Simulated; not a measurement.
# As: from a guess to a relaxed structure

Where does this trial cell of As go when cell and atoms are let free, and does the end survive a random kick?

Computed with an electronic-structure code (DFT PBE, scalar-relativistic, plane waves, PAW, unless a step's input says otherwise).

**1. The system as given**

Symmetry: P6/mmm, No. 191, hexagonal system. Conventional cell: a = 3.175 Å, b = 3.175 Å, c = 4.919 Å, α = 90.00°, β = 90.00°, γ = 120.00°. Around As (site symmetry 6mm) lie 1 As at 2.28 Å.

As a file:

```
CELL_PARAMETERS angstrom
3.17536 0.00000 0.00000
-1.58768 2.74994 0.00000
0.00000 0.00000 4.91924
ATOMIC_POSITIONS crystal
As 0.00000 0.00000 0.76869
As 0.00000 0.00000 0.23131
```

Recipe of the guess: random cell by space group and Wyckoff sites (P6/mmm, No. 191). The dimensions are guesses.

**2. Probe: one point on a coarse mesh**

input.yaml

```yaml
crystal:
  lattice:
    - [3.17535578, 0.0, 0.0]
    - [-1.58767789, 2.74993877, 0.0]
    - [0.0, 0.0, 4.91923591]
  atoms:
    - { symbol: As, position: [0.0, 0.0, 0.76868519] }
    - { symbol: As, position: [0.0, 0.0, 0.23131481] }
basis:
  ecutwfc: 420
kpoints:
  mp_grid: { grid: [6, 6, 4] }
hamiltonian:
  xc: pbe
scf:
  occupations: { method: gaussian, width: 0.1 }
  lower_state_search: "off"
output:
  forces: true
  stress: true
  eigenvalues: true
```

Started as:

```
> dft run input.yaml --threads 1 --pin off --max-ram 2560MiB --backend cpu --events-out ev --progress --plain --runs-dir out
```

Further runs follow: coarse relaxation; full relaxation; kick test: the unmoved cell on a coarse mesh; random kick, then relaxation; the kicked end on a coarse mesh; rough relaxation on the coarse mesh (after the kick); full relaxation (after the kick).

What does the calculation give? Wanted: conventional cell; volume; energy over the standard state; gap on the mesh.

As calculated:

```
                                    quantity                                                                       value
symmetry at the first end (tolerance 0.05 Å)                                                space group P6/mmm (No. 191)
                           conventional cell  a = 2.906 Å, b = 2.906 Å, c = 5.498 Å, α = 90.00°, β = 90.00°, γ = 120.00°
                                      volume                                                               20.10 Å³/atom
              energy over the standard state                                                               +0.28 eV/atom
                             gap on the mesh                                                                none (metal)
```

What this shows: The space group P6/mmm (No. 191) is kept, and the volume per atom shrinks by 6.4 % from the first guess. It lies above the element's standard state, so it is metastable at best. The kicked cell fell well below the first end on the coarse mesh, so that end is a saddle point or a shallow minimum.

Time and hardware: 8 of the runs behind this (inputs of 2 to 4 atoms; 1 unconverged or failed) lasted 2.6 s to 7.3 min of wall time each (median 78 s), on one thread of Intel Xeon at 2.5 GHz (Skylake/Cascade Lake). Of these: PBE single point (3 runs), 2.6 to 13 s each; PBE cell relaxation (4 runs), 31 s to 7.3 min each. Each time covers all that its run computed. The hosts were shared with other jobs. The program was a development build.
